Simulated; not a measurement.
# Al2GaN3: a trial structure relaxed, part 3 of 3

The task: take a trial cell of Al2GaN3 to zero force and stress.

DFT PBE, scalar-relativistic, plane waves, PAW. Earlier steps stand in the parts before.

## (6) Relaxation on the finer mesh

The end of the coarse run is made exact in the group found at a tolerance of 0.06 Å and reduced to its primitive cell.

The input, input.yaml:

```yaml
crystal:
  lattice:
    - [2.1619371369, 1.248194988, 4.9892431374]
    - [-2.1619371369, 1.248194988, 4.9892431374]
    - [0.0, -2.4963899759, 4.9892431374]
  atoms:
    - { symbol: Al, position: [0.7617173548, 0.7617173548, 0.7617173548] }
    - { symbol: Al, position: [0.2382826452, 0.2382826452, 0.2382826452] }
    - { symbol: Ga, position: [0.5, 0.5, 0.5] }
    - { symbol: "N", position: [0.5, 0.5, 0.0] }
    - { symbol: "N", position: [0.0, 0.5, 0.5] }
    - { symbol: "N", position: [0.5, 0.0, 0.5] }
basis:
  ecutwfc: 420
kpoints:
  mp_grid: { grid: [12, 12, 12] }
hamiltonian:
  xc: pbe
scf:
  occupations: { method: gaussian, width: 0.1 }
output:
  forces: true
  stress: true
  eigenvalues: true
  write_density: true
  write_potential: true
  elf: true
  volumetric_format: npy
relax:
  adjacent_minimum: "off"
  f_tol: 0.01
  max_steps: 80
  cell: { stress_tol: 0.05 }
```

The run is started by

```sh
> dft run input.yaml --threads 1 --pin off --max-ram 2560MiB --backend cpu --events-out ev --progress --plain --runs-dir out
```

The log of the run:

```text
Warning: RAYON_NUM_THREADS=1 ignored (pool sized by the plan → 1); use --threads N
Engine: dft, aarch64-unknown-linux-gnu
Pseudopotentials: kind: paw
Pseudopotential: Al, paw, valence charge 3, recommended cutoff 420 eV (normal), Al.paw
Pseudopotential: Ga, paw, valence charge 13, recommended cutoff 420 eV (normal), Ga.paw
Pseudopotential: N, paw, valence charge 5, recommended cutoff 420 eV (normal), N.paw
Functional definition: PBE
  parameter kappa = 0.804
  parameter beta = 0.06672455060314922
  exchange = pbe_x(kappa = kappa, mu = beta*pi^2/3)
  correlation = pbe_c(beta = beta)
Crystal: 6 atoms, lattice volume = 80.781 Å³
Basis set: ecut = 420 eV, 1589 PW (Γ), exchange–correlation on 80×80×80 points (8 copies of the dense FFT grid, shifted against one another)
Bands: 23, of which v1, the nominal top of the filled ones, is band 17 counted from 1 (16 counted from 0)
Symmetry: 12 space group operations
Space group: R-3m (ITA 166), of the structure as read, at distance tolerance 4.3e-5 Å
k-points: 189 of 1728
Non-local potential: Al, projectors of the file, l = 0: 2, l = 1: 2, l = 2: 1
Non-local potential: Ga, projectors of the file, l = 0: 2, l = 1: 2, l = 2: 3, l = 3: 1
Non-local potential: N, projectors of the file, l = 0: 2, l = 1: 2, l = 2: 1
PAW form: soft (Blöchl's): semilocal exchange-correlation on the pseudo side does not see the compensation charge
PAW one-centre angular grid: Al, 110 points (default); XC on 64 Gauss nodes
PAW one-centre angular grid: Ga, 590 points (default); XC on 64 Gauss nodes
PAW one-centre angular grid: N, 110 points (default); XC on 64 Gauss nodes
Initial density: superposition of atomic densities (neutral atoms: chi_scale 0, normalization atom), corrected by the library's trained network
Initial wavefunctions: pseudopotential atomic-orbital guess
Functional: x = pbe(κ = 0.804, μ = 0.2195149727645171), c = pbe(β = 0.06672455060314922)
SCF iter   1: F=—  HF=-6004.264862 eV  |F-HF|=—  |Δ(HF+E_count)|=         —  Δρ=7.76e-3  dr2=7.81e-2  ethr=1.77e-3  ⟨swp⟩=5.4  Hψ=20574  notcnv=0
preconditioner: auto → LDOS  [metal: Δε(μ)=0.008 eV  Ē_g=11.606 eV  σ=0.100 eV  W_gap=0.05  n_scr=14 (ndim 8)  ℏωp=24.1 eV  f_vac=0.020  D(μ)=3.09/eV (n_scr^D=22)  β→1.0]
SCF iter   2: F=—  HF=-6004.250995 eV  |F-HF|=—  |Δ(HF+E_count)|=   1.39e-2  Δρ=1.98e-3  dr2=1.34e-3  ethr=2.30e-4  ⟨swp⟩=1.2  Hψ=5895  notcnv=0  defer=29
SCF iter   3: F=—  HF=-6004.251308 eV  |F-HF|=—  |Δ(HF+E_count)|=   3.14e-4  Δρ=3.05e-4  dr2=1.08e-4  ethr=3.95e-6  ⟨swp⟩=2.0  Hψ=7280  notcnv=0  defer=29
SCF iter   4: F=—  HF=-6004.251300 eV  |F-HF|=—  |Δ(HF+E_count)|=   8.37e-6  Δρ=1.17e-4  dr2=7.94e-6  ethr=3.18e-7  ⟨swp⟩=2.9  Hψ=8041  notcnv=0  defer=29
SCF iter   5: F=—  HF=-6004.251316 eV  |F-HF|=—  |Δ(HF+E_count)|=   1.59e-5  Δρ=4.70e-5  dr2=1.26e-6  ethr=2.33e-8  ⟨swp⟩=2.0  Hψ=6978  notcnv=0  defer=29
SCF iter   6: F=-6004.251315 eV  HF=-6004.251315 eV  |F-HF|=7.48e-9  |Δ(HF+E_count)|=   7.75e-7  Δρ=8.22e-6  dr2=3.72e-8  ethr=2.94e-10  ⟨swp⟩=10.0  Hψ=31373  notcnv=0
SCF 1 converged in 6 iterations: F = -6004.251315 eV  dr2 = 3.72e-8
relax step   1: F+E_penalty+E_count = -6004.25131525 eV  Δ(F+E_penalty+E_count) = +0.000e0 eV  max|allowed force component| = 4.153e-1 eV/Å  Δτ_max = 0.0000 Å  P = +0.457 GPa  Ω = 80.781 Å³  (6 SCF iters, dr2 threshold 1.00e-7 eV, accepted)
Crystal: 6 atoms, lattice volume = 81.222 Å³
Basis set: ecut = 420 eV, 1595 PW (Γ), exchange–correlation on 80×80×80 points (8 copies of the dense FFT grid, shifted against one another)
Initial density: handed on by an earlier stage of this run
Initial wavefunctions: those handed on with the density
iter 1 solved again at ethr=1.78e-4 eV; its pass at ethr=3.10e-3 eV (dr2=6.06e-2 eV) is discarded
SCF iter   1: F=—  HF=-6004.304984 eV  |F-HF|=—  |Δ(HF+E_count)|=         —  Δρ=5.29e-3  dr2=6.07e-2  ethr=1.78e-4  ⟨swp⟩=1.0  Hψ=27316  notcnv=0
preconditioner: auto → LDOS  [metal: Δε(μ)=0.004 eV  Ē_g=11.577 eV  σ=0.100 eV  W_gap=0.02  n_scr=14 (ndim 8)  ℏωp=24.0 eV  f_vac=0.022  D(μ)=2.48/eV (n_scr^D=14)  β→1.0]
SCF iter   2: F=—  HF=-6004.293729 eV  |F-HF|=—  |Δ(HF+E_count)|=   1.13e-2  Δρ=1.50e-3  dr2=1.85e-3  ethr=1.78e-4  ⟨swp⟩=1.0  Hψ=4347  notcnv=0
SCF iter   3: F=—  HF=-6004.293708 eV  |F-HF|=—  |Δ(HF+E_count)|=   2.14e-5  Δρ=6.85e-4  dr2=2.09e-4  ethr=5.43e-6  ⟨swp⟩=2.0  Hψ=7447  notcnv=0
SCF iter   4: F=—  HF=-6004.293617 eV  |F-HF|=—  |Δ(HF+E_count)|=   9.11e-5  Δρ=3.25e-4  dr2=6.14e-5  ethr=6.16e-7  ⟨swp⟩=2.0  Hψ=7505  notcnv=0
SCF iter   5: F=—  HF=-6004.293564 eV  |F-HF|=—  |Δ(HF+E_count)|=   5.25e-5  Δρ=6.23e-5  dr2=2.42e-6  ethr=1.81e-7  ⟨swp⟩=2.4  Hψ=6847  notcnv=0
SCF iter   6: F=-6004.293563 eV  HF=-6004.293563 eV  |F-HF|=9.61e-8  |Δ(HF+E_count)|=   7.80e-7  Δρ=1.02e-5  dr2=7.29e-8  ethr=1.76e-9  ⟨swp⟩=11.5  Hψ=41204  notcnv=0
SCF 2 converged in 6 iterations: F = -6004.293563 eV  dr2 = 7.29e-8
relax step   2: F+E_penalty+E_count = -6004.29356313 eV  Δ(F+E_penalty+E_count) = -4.225e-2 eV  max|allowed force component| = 4.304e-1 eV/Å  Δτ_max = 0.0115 Å  P = +0.010 GPa  Ω = 81.222 Å³  energy of the carried Pulay correction = -1.002e-3 eV  (6 SCF iters, dr2 threshold 6.00e-7 eV, accepted)
Crystal: 6 atoms, lattice volume = 82.951 Å³
Basis set: ecut = 420 eV, 1613 PW (Γ), exchange–correlation on 80×80×80 points (8 copies of the dense FFT grid, shifted against one another)
iter 1 solved again at ethr=2.37e-4 eV; its pass at ethr=3.10e-3 eV (dr2=8.04e-2 eV) is discarded
SCF iter   1: F=—  HF=-6004.326270 eV  |F-HF|=—  |Δ(HF+E_count)|=         —  Δρ=6.27e-3  dr2=8.04e-2  ethr=2.37e-4  ⟨swp⟩=1.0  Hψ=26985  notcnv=0
preconditioner: auto → LDOS  [metal: Δε(μ)=0.005 eV  Ē_g=11.498 eV  σ=0.100 eV  W_gap=0.03  n_scr=14 (ndim 8)  ℏωp=23.8 eV  f_vac=0.023  D(μ)=2.19/eV (n_scr^D=14)  β→1.0]
SCF iter   2: F=—  HF=-6004.311063 eV  |F-HF|=—  |Δ(HF+E_count)|=   1.52e-2  Δρ=1.40e-3  dr2=1.59e-3  ethr=2.36e-4  ⟨swp⟩=1.3  Hψ=4764  notcnv=0
SCF iter   3: F=—  HF=-6004.310957 eV  |F-HF|=—  |Δ(HF+E_count)|=   1.06e-4  Δρ=5.21e-4  dr2=1.48e-4  ethr=4.69e-6  ⟨swp⟩=2.2  Hψ=7468  notcnv=0
SCF iter   4: F=—  HF=-6004.310944 eV  |F-HF|=—  |Δ(HF+E_count)|=   1.27e-5  Δρ=2.28e-4  dr2=2.95e-5  ethr=4.36e-7  ⟨swp⟩=2.4  Hψ=7855  notcnv=0
SCF iter   5: F=—  HF=-6004.310916 eV  |F-HF|=—  |Δ(HF+E_count)|=   2.83e-5  Δρ=4.79e-5  dr2=1.30e-6  ethr=8.66e-8  ⟨swp⟩=2.2  Hψ=7562  notcnv=0
SCF iter   6: F=-6004.310916 eV  HF=-6004.310916 eV  |F-HF|=3.40e-8  |Δ(HF+E_count)|=   5.66e-7  Δρ=8.48e-6  dr2=4.80e-8  ethr=1.76e-9  ⟨swp⟩=11.1  Hψ=36891  notcnv=0
SCF 3 converged in 6 iterations: F = -6004.310916 eV  dr2 = 4.80e-8
  Residual-converged pass: ⟨swp⟩=1.0  Hψ=5104  notcnv=0  max |occ|·‖R‖ = 7.1e-9 eV (tolerance 1.0e-8 eV)  dr2=4.80e-8  dr2_onsite=7.60e-10  max |Δocc| = 3.5e-10
relax step   3: F+E_penalty+E_count = -6004.31091630 eV  Δ(F+E_penalty+E_count) = -1.735e-2 eV  max|allowed force component| = 1.594e-1 eV/Å  Δτ_max = 0.0302 Å  P = -0.300 GPa  Ω = 82.951 Å³  energy of the carried Pulay correction = -4.879e-3 eV  (6 SCF iters, dr2 threshold 6.00e-7 eV, accepted)
[... 8 lines left out ...]
relax step   4: F+E_penalty+E_count = -6004.31196984 eV  Δ(F+E_penalty+E_count) = -1.054e-3 eV  max|allowed force component| = 7.327e-2 eV/Å  Δτ_max = 0.0134 Å  P = +0.455 GPa  Ω = 83.036 Å³  energy of the carried Pulay correction = -5.068e-3 eV  (4 SCF iters, dr2 threshold 6.00e-7 eV, accepted)
[... 8 lines left out ...]
relax step   5: F+E_penalty+E_count = -6004.31156469 eV  Δ(F+E_penalty+E_count) = +4.051e-4 eV  max|allowed force component| = 1.662e-3 eV/Å  Δτ_max = 0.0006 Å  P = -0.064 GPa  Ω = 83.424 Å³  energy of the carried Pulay correction = -5.926e-3 eV  (4 SCF iters, dr2 threshold 6.00e-7 eV, accepted)
[... 9 lines left out ...]
relax step   6: F+E_penalty+E_count = -6004.31177357 eV  Δ(F+E_penalty+E_count) = -2.089e-4 eV  max|allowed force component| = 3.717e-5 eV/Å  Δτ_max = 0.0010 Å  P = -0.003 GPa  Ω = 83.338 Å³  energy of the carried Pulay correction = -5.736e-3 eV  (5 SCF iters, dr2 threshold 2.03e-8 eV, accepted)
[... 11 lines left out ...]
relax step   7: F+E_penalty+E_count = -6004.31970604 eV  Δ(F+E_penalty+E_count) = -7.932e-3 eV  max|allowed force component| = 2.114e-4 eV/Å  Δτ_max = 0.0000 Å  P = +0.147 GPa  Ω = 83.338 Å³  stress off target by 2.16e-1 GPa  SCF on the basis re-selected at this cell (its energy is not comparable with the rows above)  (7 SCF iters)
[... 10 lines left out ...]
relax step   8: F+E_penalty+E_count = -6004.31945541 eV  Δ(F+E_penalty+E_count) = +2.506e-4 eV  max|allowed force component| = 4.571e-4 eV/Å  Δτ_max = 0.0015 Å  P = +0.016 GPa  Ω = 83.550 Å³  energy of the carried Pulay correction = -4.429e-4 eV  (4 SCF iters, dr2 threshold 1.17e-7 eV, accepted)
iter 1 solved again at ethr=9.18e-8 eV; its pass at ethr=3.10e-3 eV (dr2=3.12e-5 eV) is discarded
SCF iter   1: F=—  HF=-6004.319806 eV  |F-HF|=—  |Δ(HF+E_count)|=         —  Δρ=7.34e-5  dr2=1.33e-7  ethr=9.18e-8  ⟨swp⟩=3.3  Hψ=32998  notcnv=0
preconditioner: auto → LDOS  [metal: Δε(μ)=0.007 eV  Ē_g=11.483 eV  σ=0.100 eV  W_gap=0.04  n_scr=14 (ndim 8)  ℏωp=23.7 eV  f_vac=0.023  D(μ)=2.34/eV (n_scr^D=14)  β→1.0]
SCF iter   2: F=—  HF=-6004.319885 eV  |F-HF|=—  |Δ(HF+E_count)|=   7.84e-5  Δρ=7.72e-6  dr2=2.88e-8  ethr=3.93e-10  ⟨swp⟩=2.0  Hψ=7538  notcnv=0
SCF iter   3: F=—  HF=-6004.319885 eV  |F-HF|=—  |Δ(HF+E_count)|=   1.28e-7  Δρ=4.86e-6  dr2=9.46e-9  ethr=8.46e-11  ⟨swp⟩=2.0  Hψ=7346  notcnv=0
SCF iter   4: F=—  HF=-6004.319885 eV  |F-HF|=—  |Δ(HF+E_count)|=   9.18e-8  Δρ=1.56e-6  dr2=1.02e-9  ethr=2.78e-11  ⟨swp⟩=2.3  Hψ=6456  notcnv=0
SCF iter   5: F=—  HF=-6004.319885 eV  |F-HF|=—  |Δ(HF+E_count)|=   1.04e-8  Δρ=3.12e-7  dr2=4.86e-11  ethr=1.00e-12  ⟨swp⟩=4.8  Hψ=22263  notcnv=0
SCF iter   6: F=-6004.319885 eV  HF=-6004.319885 eV  |F-HF|=0.00e0  |Δ(HF+E_count)|=  3.78e-10  Δρ=3.63e-8  dr2=9.27e-13  ethr=1.00e-12  ⟨swp⟩=5.8  Hψ=18456  notcnv=0
SCF 9 converged in 6 iterations: F = -6004.319885 eV  dr2 = 9.27e-13
relax step   9: F+E_penalty+E_count = -6004.31988471 eV  Δ(F+E_penalty+E_count) = -4.293e-4 eV  max|allowed force component| = 4.213e-4 eV/Å  Δτ_max = 0.0000 Å  P = +0.020 GPa  Ω = 83.550 Å³  stress off target by 2.92e-2 GPa  SCF on the basis re-selected at this cell (its energy is not comparable with the rows above)  (6 SCF iters)
basis re-selected at this cell: Δ(F+E_penalty+E_count) = -4.293e-4 eV, ΔP = +0.003 GPa vs the last step (what re-selecting the basis moved, of the pressure what is left beyond the Pulay correction that the steps carried, after the strain that the cell walked since its last selection, with what the two solves' SCF thresholds leave and, on support functions, any second-order correction that the steps lacked; it is no measure of the basis error at this ecutwfc). This SCF's stress stands 2.92e-2 GPa from its target on what of the cell is left free (relax.cell.stress_tol is 5.00e-2 GPa) and its largest allowed force component is 4.21e-4 eV/Å (relax.f_tol is 1.00e-2 eV/Å): within both
SCF converged after 6 iterations
Free energy (F): -6004.319885 eV
Harris-Foulkes:  -6004.319885 eV  (|F-HF|=0.00e0)
Internal energy: -6004.308170 eV  (E = F + TS)
E sigma→0 (E₀):  -6004.314027 eV
Entropy (-TS):   -0.011715 eV (-1.952 meV/atom)
Fermi energy:    6.454522 eV
--- Per-component energies (eV) ---
  E_band       = -80.359245
  E_kinetic    = 539.303166
  E_local      = -2937.118058  (includes V_loc(G=0)·N_el)
  E_nonlocal   = 583.283252
  E_hartree    = 1271.000802
  E_xc         = -324.838586
  E_vxc        = -339.388270  (∫ρ·V_xc dr)
  E_paw        = -3300.089139  (= ΣΔE_a)
  E_vpaw       = -468.441127  (= ΣTr[D̂ρ^β])
  E_aug_tail   = 0.000132  (compensation charges beyond the density's cutoff)
  E_ewald      = -1835.849740
  E_smearing   = -0.011715  (= −TS)
  E_closure    = 0.000000  (closes the sum)
  Σ components = -6004.319885   (vs F -6004.319885, Δ=0.00e0)
--- Forces (eV/Å), atoms counted from 1 ---
  atom   1  Al    -0.00000000    -0.00000000    -0.00042131
  atom   2  Al     0.00000000     0.00000000     0.00042131
  atom   3  Ga    -0.00000000     0.00000000    -0.00000000
  atom   4  N      0.00000000     0.00000000     0.00000000
  atom   5  N      0.00000000     0.00000000     0.00000000
  atom   6  N      0.00000000     0.00000000     0.00000000
  max |Σ_I F_I| component: 2.89e-19 eV/Å
--- Stress (GPa, compression-positive) ---
        0.029190      -0.000000       0.000000
       -0.000000       0.029190      -0.000000
        0.000000      -0.000000       0.000188
  P = ⅓ Tr σ = 0.0195 GPa (0.195 kbar)
--- Band table (eV; the first three rows and the last of 189) ---
  k-point 0: bands = ["-10.4468", "-8.4076", "-8.4076", "-8.3647", "-8.3412", "-8.3412", "-5.7889", "-5.7889", "-1.7671", "-0.7709", "0.4947", "2.2287", "2.2287", "3.4699", "3.4699", "8.0722", "8.7581", "8.8984", "8.8984", "9.2919", "9.2919", "9.6058", "9.6058"]
  k-point 1: bands = ["-10.4043", "-8.4088", "-8.4077", "-8.3638", "-8.3413", "-8.3406", "-5.9552", "-5.8014", "-1.6148", "-0.7316", "0.6116", "2.2244", "2.3040", "3.3159", "3.4549", "7.7448", "8.5747", "8.6435", "8.6519", "8.9193", "9.2166", "10.0205", "10.0619"]
  k-point 2: bands = ["-10.2787", "-8.4119", "-8.4079", "-8.3612", "-8.3415", "-8.3390", "-6.3734", "-5.8350", "-1.2773", "-0.5679", "0.9303", "2.2165", "2.5006", "2.9388", "3.4443", "6.9690", "8.0308", "8.2507", "8.3435", "8.5329", "9.1865", "10.7468", "10.8571"]
  k-point 188: bands = ["-10.3476", "-8.3919", "-8.3874", "-8.3874", "-8.3414", "-8.3414", "-5.8470", "-5.8470", "-2.9380", "-1.2503", "2.1454", "2.1454", "4.0567", "4.0567", "4.2235", "7.4663", "7.8587", "7.8587", "8.7612", "8.9595", "8.9768", "8.9768", "9.9811"]
--- Relaxed structure (7 steps of the walk, 7 accepted, 2 SCFs on fresh bases) ---
  F+E_penalty+E_count = -6004.31988471 eV   max|allowed force component| = 4.213e-4 eV/Å   (the final SCF, on the basis selected at the relaxed cell)
  cell:  # Å, volume = 83.5500 Å³
    - [2.2242800651101278, 1.2841886943607357, 4.875025805168232]
    - [-2.2242800651101278, 1.2841886943607357, 4.875025805168232]
    - [-1.1859165098591667e-33, -2.5683773886726162, 4.875025805181102]
  atoms:
    - { symbol: Al, position: [0.7595075837594422, 0.7595075837594422, 0.759507583759442] }
    - { symbol: Al, position: [0.24049241624055812, 0.24049241624055812, 0.24049241624055803] }
    - { symbol: Ga, position: [0.5000000000000001, 0.5000000000000001, 0.5] }
    - { symbol: N, position: [0.5, 0.5, -5.551115123125783e-17] }
    - { symbol: N, position: [5.551115123125783e-17, 0.5, 0.49999999999999994] }
    - { symbol: N, position: [0.5, 5.551115123125783e-17, 0.49999999999999994] }
```

Wall time 3.8 min (1 thread of Arm Neoverse V2, shared host); peak memory 0.6 GiB.

Step by step:

| step | energy from step 1 (eV/cell) | largest force component (eV/Å) | pressure (GPa) | volume (Å³) |
| --- | --- | --- | --- | --- |
| 1 | 0.0000 | 0.4153 | 0.46 | 80.78 |
| 2 | -0.0422 | 0.4304 | 0.01 | 81.22 |
| 3 | -0.0596 | 0.1594 | -0.30 | 82.95 |
| 4 | -0.0607 | 0.0733 | 0.45 | 83.04 |
| 5 | -0.0602 | 0.0017 | -0.06 | 83.42 |
| 6 | -0.0605 | 0.0000 | 0.00 | 83.34 |
| 7 | -0.0684 | 0.0002 | 0.15 | 83.34 |
| 8 | -0.0681 | 0.0005 | 0.02 | 83.55 |
| 9 | -0.0686 | 0.0004 | 0.02 | 83.55 |

Step 1 is the start. Steps 7, 9 each repeat the geometry before them on a plane-wave basis chosen anew, so the energy can jump there without any move.

Lengths and angles in the start's conventional setting:

|  | before | after | change |
| --- | --- | --- | --- |
| a (Å) | 4.324 | 4.449 | +2.9 % |
| b (Å) | 4.324 | 4.449 | +2.9 % |
| c (Å) | 14.968 | 14.625 | -2.3 % |
| volume (Å³/atom) | 13.46 | 13.93 | +3.4 % |
| shortest distance (Å) | 1.893 | 1.869 | -1.3 % |
| space group (0.01 Å) | R-3m | R-3m | same |

The run keeps the 12 symmetry operations of the start, so it could not have lowered the symmetry.

The maps below are laid out on this run's own conventional cell (a, b, c = 4.449, 4.449, 14.625 Å).

Density in a lattice plane of the grid's cell (edges 4.45 and 14.63 Å, at 0.000 of the third edge), which holds Al and Ga and N.

Values in e/Å³, 12 rows by 6 columns:
```
 0.02  0.03  0.12  0.27  0.12  0.03
 0.15  0.14  0.16  0.21  0.16  0.14
 0.06  0.18  0.12  0.06  0.12  0.18
 0.28  0.85  0.78  0.17  0.78  0.85
 0.16  0.14  0.12  0.09  0.12  0.14
52.16  1.08  0.17  0.12  0.17  1.08
 0.16  0.14  0.12  0.09  0.12  0.14
 0.28  0.85  0.78  0.17  0.78  0.85
 0.06  0.18  0.12  0.06  0.12  0.18
 0.15  0.14  0.16  0.21  0.16  0.14
 0.02  0.03  0.12  0.27  0.12  0.03
 0.01  0.05  0.86  3.56  0.86  0.05
```
Columns run along the first of these edges and rows up along the second, over one cell in 6 and 12 even steps from the bottom left corner. Atoms in the plane (fractional): Al at (0.00, 0.76), Al at (1.00, 0.24), Ga at (0.00, 0.50), N at (0.50, 0.00).

ELF in the same plane.

Ten even steps from '0' (0.01) to '9' (0.88):
```
00289820
00134310
66566656
15654565
10410140
16961696
15871785
01431341
22333332
61466641
22333332
01431341
15871785
16961696
10410140
15654565
66566656
00134310
00289820
00480840
```
Columns run along the first of these edges and rows up along the second, over one cell in 8 and 20 even steps from the bottom left corner. Atoms in the plane (fractional): Al at (0.00, 0.76), Al at (1.00, 0.24), Ga at (0.00, 0.50), N at (0.50, 0.00).

Both are smooth fields of the valence electrons: close to the nuclei they are not physical.

The highest ELF values outside the cores: 0.91 beside N, off the lines to its neighbours, 0.7 Å from N; 0.91 on the N–Al line, 0.6 Å from N; 0.74 beside Al, off the lines to its neighbours, 1.1 Å from Al.

## (7) Variant: pseudopotentials.kind nc, pseudopotentials.accuracy standard, preconditioner local_kerker, ecutwfc left out

The input, input.yaml:

```yaml
crystal:
  lattice:
    - [2.2242800651, 1.2841886944, 4.8750258052]
    - [-2.2242800651, 1.2841886944, 4.8750258052]
    - [0.0, -2.5683773887, 4.8750258052]
  atoms:
    - { symbol: Al, position: [0.7595075838, 0.7595075838, 0.7595075838] }
    - { symbol: Al, position: [0.2404924162, 0.2404924162, 0.2404924162] }
    - { symbol: Ga, position: [0.5, 0.5, 0.5] }
    - { symbol: "N", position: [0.5, 0.5, 0.0] }
    - { symbol: "N", position: [0.0, 0.5, 0.5] }
    - { symbol: "N", position: [0.5, 0.0, 0.5] }
kpoints:
  mp_grid: { grid: [12, 12, 12] }
hamiltonian:
  xc: pbe
  pseudopotentials: { kind: nc, accuracy: standard }
scf:
  occupations: { method: gaussian, width: 0.1 }
  mixing: { preconditioner: local_kerker }
output:
  forces: true
  eigenvalues: true
  stress: true
```

The run is started by

```sh
> dft run input.yaml --threads 1 --pin off --max-ram 2560MiB --backend cpu --events-out ev --progress --plain --runs-dir out
```

The log of the run, cut to the lines that bear on the results:

```text
Warning: RAYON_NUM_THREADS=1 ignored (pool sized by the plan → 1); use --threads N
[...]
Pseudopotentials: kind: nc
Pseudopotential: Al, nc, valence charge 3, recommended cutoff 544.227725 eV (normal), Al.nc.paw (PseudoDojo's, or run here from an input of PseudoDojo's; its table is named by hamiltonian.pseudopotentials.accuracy)
[...]
  atom   3  Ga     0.00000000    -0.00000000     0.00000000
  atom   4  N     -0.00000000     0.00000000    -0.00000000
  atom   5  N      0.00000000     0.00000000    -0.00000000
  atom   6  N      0.00000000     0.00000000    -0.00000000
[...]
--- Stress (GPa, compression-positive) ---
        0.185216       0.000000       0.000000
        0.000000       0.185216       0.000000
        0.000000       0.000000       0.256772
  P = ⅓ Tr σ = 0.2091 GPa (2.091 kbar)
--- Band table (eV; the first three rows and the last of 189) ---
[... band rows left out ...]
[...]
```

Wall time 79 s (1 thread of Arm Neoverse V2, shared host); peak memory 1.2 GiB.

| run | ending | energy change | pressure (GPa) | gap (eV) | force (eV/Å) | cycles | time |
| --- | --- | --- | --- | --- | --- | --- | --- |
| step 6 | converged | - | 0.0 | 0.00 | 0.00 | - | 3.8 min |
| variant | converged | not comparable | 0.2 | 0.00 | 0.08 | 8 | 79 s |

After a change of potentials the difference of the totals has no physical meaning; the largest force goes from 0.00 to 0.08 eV/Å. The cutoff changed too.

## (8) Results

This closing draws on all 3 parts. Changes of volume or cell count from the first structure of part 1.

| quantity | value |
| --- | --- |
| symmetry at the end (tolerance 0.05 Å) | space group R-3m (No. 166) |
| conventional cell | a = 4.449 Å, b = 4.449 Å, c = 14.625 Å, α = 90.00°, β = 90.00°, γ = 120.00° |
| volume | 13.93 Å³/atom |
| energy over the elements (uncorrected; H, N, O, F and Cl as molecules) | +0.96 eV/atom |
| gap on the mesh | none (metal) |

In words: The space group R-3m (No. 166) is kept, and the volume per atom shrinks by 8.1 % from the first guess. The formation energy is positive, so the separate elements lie lower. No finished test with a distortion of lower symmetry is shown, so the end may be a saddle point. Some metallic runs here have no spin polarisation while others do, so their energies compare only roughly. Other magnetic orders were not searched.
